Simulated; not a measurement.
This was printed by a script on the program's Python interface, for a ladder of methods at one geometry of CH5AlO2Si, SMILES [OH][Al]1[CH2][SiH]1O. What did the script look like? Use (for the species named): HSE06, cc-pVDZ basis, multiplicity 1. The script varies functional: hse06, cam_b3lyp, hf, blyp.

```tsv
atom	x (Å)	y (Å)	z (Å)
O	-3.1066	-0.2538	0.5735
Al	-1.4074	-0.0871	0.0299
C	0.1464	0.8524	-0.6632
Si	0.9053	-0.8564	-0.3086
O	1.7743	-0.8756	1.1124
H	-3.1413	0.0579	1.5182
H	0.6214	1.6329	0.0255
H	0.1725	1.1241	-1.7344
H	1.5370	-1.3038	-1.4729
H	2.5815	-0.3416	0.9226
```

```console
$ python ch5alo2si_methods.py
functional    E (Ha)        dipole (D)   HOMO (eV)  LUMO (eV)
hse06         -723.030411     2.596      -4.864     -1.777
cam_b3lyp     -723.421016     2.503      -6.411     -0.371
hf            -721.358883     2.679      -7.374      1.466
blyp          -723.437730     2.422      -4.127     -1.984
```

One script that gives this output:

`ch5alo2si_methods.py`:
```python
"""CH5AlO2Si at several levels of theory."""

from pathlib import Path
import warnings

import dft
import numpy as np

BASIS = "cc-pVDZ"

GEOMETRY = """
O    -3.10660   -0.25380    0.57350
Al   -1.40740   -0.08710    0.02990
C     0.14640    0.85240   -0.66320
Si    0.90530   -0.85640   -0.30860
O     1.77430   -0.87560    1.11240
H    -3.14130    0.05790    1.51820
H     0.62140    1.63290    0.02550
H     0.17250    1.12410   -1.73440
H     1.53700   -1.30380   -1.47290
H     2.58150   -0.34160    0.92260
"""


def main() -> None:
    warnings.simplefilter("ignore", dft.DeckWarning)

    mol = dft.Crystal.molecule()
    for line in GEOMETRY.strip().splitlines():
        symbol, *xyz = line.split()
        mol = mol.atom(symbol, [float(v) for v in xyz])

    setup = mol.calculation().basis(gaussian=BASIS)

    print("functional    E (Ha)        dipole (D)   HOMO (eV)  LUMO (eV)")
    for name in ["hse06", "cam_b3lyp", "hf", "blyp"]:
        summary = setup.functional(name).forces().orbitals().run(runs_dir="runs").report
        lines = Path(summary["orbitals_path"]).read_text().splitlines()
        field_of = lambda key: [line.split("=")[1].strip() for line in lines if line.startswith(key)]
        orbitals = [(27.211386 * float(e), s, float(n)) for e, s, n in zip(field_of("Ene="), field_of("Spin="), field_of("Occup="))]
        homo = max(e for e, _, n in orbitals if n > 0.5)
        lumo = min(e for e, _, n in orbitals if n < 0.5)
        dipole = 4.803205 * np.linalg.norm(summary["charge_distribution"]["dipole_moment_e_ang"])
        print(f"{name:10s} {summary['free_energy_ev'] / 27.211386246:14.6f} {dipole:9.3f} {homo:11.3f} {lumo:10.3f}")


if __name__ == "__main__":
    main()
```

Total energies depend on the basis set; only differences at equal settings carry meaning. The geometry is a force-field or estimated start, not a minimum of this method, and the basis set is short of its limit. A lower total doesn't mark the better method: functionals have no common bound, and MP2 and coupled cluster aren't variational. Levels such as HOMO and LUMO are orbital energies: with these approximate functionals they aren't the ionisation energy and electron affinity, and their gap isn't the fundamental gap. For Al to Cl the sets with a tight d function, cc-pV(X+d)Z, are usual. hse06 follows the composition of plane-wave codes, whose totals differ by tens of mHa, up to about 0.1 Ha, from the form usual in Gaussian-basis programs (wpbeh). Hardware and time: 22 s on 1 thread of Arm Neoverse V1 (shared host), peak memory 0.31 GiB.
